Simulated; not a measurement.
**SnH2S2F2 (SMILES [F][Sn]([F])([SH])[SH]) at B3LYP/def2-SVP (core potential)**

What is the electronic atomisation energy of SnH2S2F2 at B3LYP/def2-SVP (core potential)? 

The calculation is run with an electronic-structure code.

45 further runs of the same task are left out: 45 set aside as unsound or not needed. Runs told in other sessions of the task aren't counted.

### 1 The molecule

SnH2S2F2 has 7 atoms, charge 0, and is taken as a singlet. SMILES: `[F][Sn]([F])([SH])[SH]`. Geometry: relaxed at PBE0-D4/def2-TZVP. This is one conformer, not always the lowest.

Bond lengths: F1–Sn2 1.902 Å, Sn2–F3 1.906 Å, Sn2–S4 2.359 Å, Sn2–S5 2.362 Å, S4–H6 1.346 Å, S5–H7 1.346 Å. Angles: F1–Sn2–F3 102.6°, F1–Sn2–S4 105.1°, F1–Sn2–S5 112.8°, F3–Sn2–S4 113.0°, F3–Sn2–S5 105.0°, S4–Sn2–S5 117.6°, Sn2–S4–H6 91.6°, Sn2–S5–H7 90.4°.

### 2 The energy at B3LYP/def2-SVP (core potential)

Input file run.yaml:

```yaml
crystal:
  periodic: [false, false, false]
  atoms:
    - {symbol: F, position_ang: [0.246200, -2.260000, 0.562200]}
    - {symbol: Sn, position_ang: [0.078900, -0.394700, 0.232400]}
    - {symbol: F, position_ang: [1.629500, 0.318000, 1.082100]}
    - {symbol: S, position_ang: [-1.928000, 0.238900, 1.297200]}
    - {symbol: S, position_ang: [0.326700, 0.156800, -2.051400]}
    - {symbol: H, position_ang: [-1.920300, 1.436500, 0.683700]}
    - {symbol: H, position_ang: [1.628300, 0.436500, -1.851900]}
basis:
  gaussian: {orbitals: def2-SVP}
magnetization: {spin_polarized: false, initial_magnetization: 0}
output: {orbitals: {seedname: orbitals}}
hamiltonian: {xc: {name: B3LYP}}
accuracy: high
```

On the command line:

```
$ dft run run.yaml --threads 1 --pin off --max-ram 2610MiB --events-out events.jsonl --progress --plain --runs-dir runs
```

Output:

```text
Warning: RAYON_NUM_THREADS=1 ignored (pool sized by the plan → 1); use --threads N
Functional definition: B3LYP
  name "B3LYP"
  parameter a0 = 0.2
  parameter ax = 0.72
  parameter ac = 0.81
  exchange = (1 - a0 - ax)*slater_x + ax*b88_x + a0*exact_x
  correlation = (1 - ac)*vwn_rpa_c + ac*lyp_c
2157 factors; integrals over basis functions are off by at most 1.4e-8 eV
mean field evaluation 1: about -32958.0790 eV, gradient 5.2e1 eV
mean field evaluation 2: about -32943.7572 eV, gradient 1.1e2 eV
mean field evaluation 4: about -32962.7612 eV, gradient 3.8e0 eV
mean field evaluation 8: about -32962.9206 eV, gradient 2.4e-1 eV
mean field evaluation 16: about -32962.9208 eV, gradient 7.9e-5 eV
mean field -32962.92076956 eV, -1211.3649952113 hartree, gradient 5.5e-8 eV, S^2 0.000000; 0 other end points of the search recorded, 0 dependent functions left out
reference -32962.92081156 eV, -1211.3649967545 hartree; 37, 37 occupied and 63, 63 virtual orbitals, 2157 factors
Total energy: -32962.92081156 eV, -1211.3649967545 hartree
```

Wall time 10 s (1 thread of Arm Neoverse V2, shared host); peak memory 0.4 GiB.

### 3 The F atom at the same level

Input file in.yaml:

```yaml
crystal:
  periodic: [false, false, false]
  atoms:
    - symbol: F
      position_ang: [0.000000, 0.000000, 0.000000]
basis:
  gaussian:
    orbitals: def2-SVP
magnetization:
  spin_polarized: true
  initial_magnetization: 1
hamiltonian:
  xc: {name: B3LYP}
accuracy: high
```

Run the same way, it converges to -99.64047 Eh (log not shown).

### 4 The H atom, same level

Input file in.yaml:

```yaml
crystal:
  periodic: [false, false, false]
  atoms:
    - {symbol: H, position_ang: [0.000000, 0.000000, 0.000000]}
basis:
  gaussian:
    orbitals: def2-SVP
magnetization:
  spin_polarized: true
  initial_magnetization: 1
accuracy: high
hamiltonian:
  xc: {name: B3LYP}
```

On the command line:

```
$ dft run in.yaml --threads 1 --pin off --max-ram 2610MiB --events-out events.jsonl --progress --plain --runs-dir runs
```

Output:

```text
Warning: RAYON_NUM_THREADS=1 ignored (pool sized by the plan → 1); use --threads N
[... 7 set-up lines as earlier in the session ...]
15 factors; integrals over basis functions are off by at most 8.9e-10 eV
mean field evaluation 1: about -13.6398 eV, gradient 1.5e-1 eV
mean field evaluation 2: about -13.6397 eV, gradient 1.5e-1 eV
mean field evaluation 4: about -13.6399 eV, gradient 3.7e-3 eV
mean field evaluation 8: about -13.6399 eV, gradient 1.1e-9 eV
mean field -13.63992910 eV, -0.5012581489 hartree, gradient 1.1e-9 eV, S^2 0.750000; 0 other end points of the search recorded, 0 dependent functions left out
reference -13.63994824 eV, -0.5012588523 hartree; 1, 0 occupied and 4, 5 virtual orbitals, 15 factors
Total energy: -13.63994824 eV, -0.5012588523 hartree
```

It took 0.12 s on 1 thread of Arm Neoverse V2, shared host.

### 5 The S atom

Input file in.yaml:

```yaml
crystal:
  periodic: [false, false, false]
  atoms:
    - {symbol: S, position_ang: [0.000000, 0.000000, 0.000000]}
basis:
  gaussian:
    orbitals: def2-SVP
accuracy: high
hamiltonian:
  xc: {name: B3LYP}
magnetization:
  spin_polarized: true
  initial_magnetization: 2
```

On the command line:

```
$ dft run in.yaml --threads 1 --pin off --max-ram 2610MiB --events-out events.jsonl --progress --plain --runs-dir runs
```

Output:

```text
Warning: RAYON_NUM_THREADS=1 ignored (pool sized by the plan → 1); use --threads N
[... 7 set-up lines as earlier in the session ...]
134 factors; integrals over basis functions are off by at most 2.4e-9 eV
mean field evaluation 1: about -10829.9364 eV, gradient 3.0e0 eV
mean field evaluation 2: about -10829.9927 eV, gradient 1.0e0 eV
mean field evaluation 4: about -10829.9997 eV, gradient 2.2e-1 eV
mean field evaluation 8: about -10830.0000 eV, gradient 3.8e-4 eV
mean field evaluation 16: about -10830.0000 eV, gradient 2.3e-8 eV
mean field -10829.99999661 eV, -397.9951590376 hartree, gradient 2.3e-8 eV, S^2 2.002110; 0 other end points of the search recorded, 0 dependent functions left out
reference -10830.00001590 eV, -397.9951597467 hartree; 9, 7 occupied and 9, 11 virtual orbitals, 134 factors
Total energy: -10830.00001590 eV, -397.9951597467 hartree
```

It took 0.5 s on 1 thread of Arm Neoverse V2, shared host.

### 6 The Sn atom at the same level

Input file molecule.yaml:

```yaml
crystal:
  periodic: [false, false, false]
  atoms:
    - {symbol: Sn, position_ang: [0.000000, 0.000000, 0.000000]}
basis:
  gaussian:
    orbitals: def2-SVP
magnetization:
  spin_polarized: true
  initial_magnetization: 2
hamiltonian:
  xc: {name: B3LYP}
accuracy: high
```

Run the same way, it converges to -214.32235 Eh (log not shown).

### 7 Summary of results

At B3LYP/def2-SVP (core potential):

| quantity | value |
| --- | --- |
| molecule: total energy | -1211.36500 Eh |
| molecule: HOMO energy | -8.04 eV |
| molecule: LUMO energy | -2.50 eV |
| molecule: HOMO–LUMO gap | 5.54 eV |
| F atom: total energy | -99.64047 Eh |
| F atom: ⟨S²⟩ | 0.751 |
| H atom: total energy | -0.50126 Eh |
| H atom: ⟨S²⟩ | 0.750 |
| S atom: total energy | -397.99516 Eh |
| S atom: ⟨S²⟩ | 2.002 |
| Sn atom: total energy | -214.32235 Eh |
| Sn atom: ⟨S²⟩ | 2.002 |
| electronic atomisation energy | 20.922 eV |

What this shows: Taking the molecule apart into free atoms costs 20.92 eV (482 kcal/mol), before zero-point energy and without spin-orbit coupling.
